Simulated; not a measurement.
# As: candidate structures

Program: an electronic-structure code. Level of theory: DFT PBE, scalar-relativistic, plane waves, PAW. These are calculated values, not measurements.

## Step 1: Starting point

It takes space group P6_3/mmc (No. 194, hexagonal). The conventional cell has a = 3.130 Å, b = 3.130 Å, c = 5.081 Å, α = 90.00°, β = 90.00°, γ = 120.00°. Around As (site symmetry -6m2) lie 12 As at 3.12 to 3.13 Å.

Coordinates:

```
CELL_PARAMETERS angstrom
3.13044 0.00000 0.00000
-1.56522 2.71104 0.00000
0.00000 0.00000 5.08088
ATOMIC_POSITIONS crystal
As 0.33333 0.66667 0.25000
As 0.66667 0.33333 0.75000
```

This is candidate A: hcp type (P6_3/mmc, No. 194).

(A quick probe on a coarse mesh, which set the mesh and smearing, is not shown.)

## Step 3: Rough relaxation on the coarse mesh (candidate A)

File input.yaml:

```yaml
crystal:
  lattice:
    - [3.130444409, 0.0, 0.0]
    - [-1.5652222045, 2.7110443833, 0.0]
    - [0.0, 0.0, 5.0808770626]
  atoms:
    - { symbol: As, position: [0.3333333333, 0.6666666667, 0.25] }
    - { symbol: As, position: [0.6666666667, 0.3333333333, 0.75] }
basis:
  ecutwfc: 420
kpoints:
  mp_grid: { grid: [6, 6, 4] }
hamiltonian:
  xc: pbe
scf:
  occupations: { method: gaussian, width: 0.1 }
  lower_state_search: "off"
output:
  forces: true
  stress: true
  eigenvalues: true
relax:
  adjacent_minimum: "off"
  f_tol: 0.04
  max_steps: 70
  cell: { stress_tol: 0.4 }
```

What time and memory should one allow on 1 thread of an x86-64 CPU, shared host?

About 6.1 s, with a peak of 0.34 GiB.
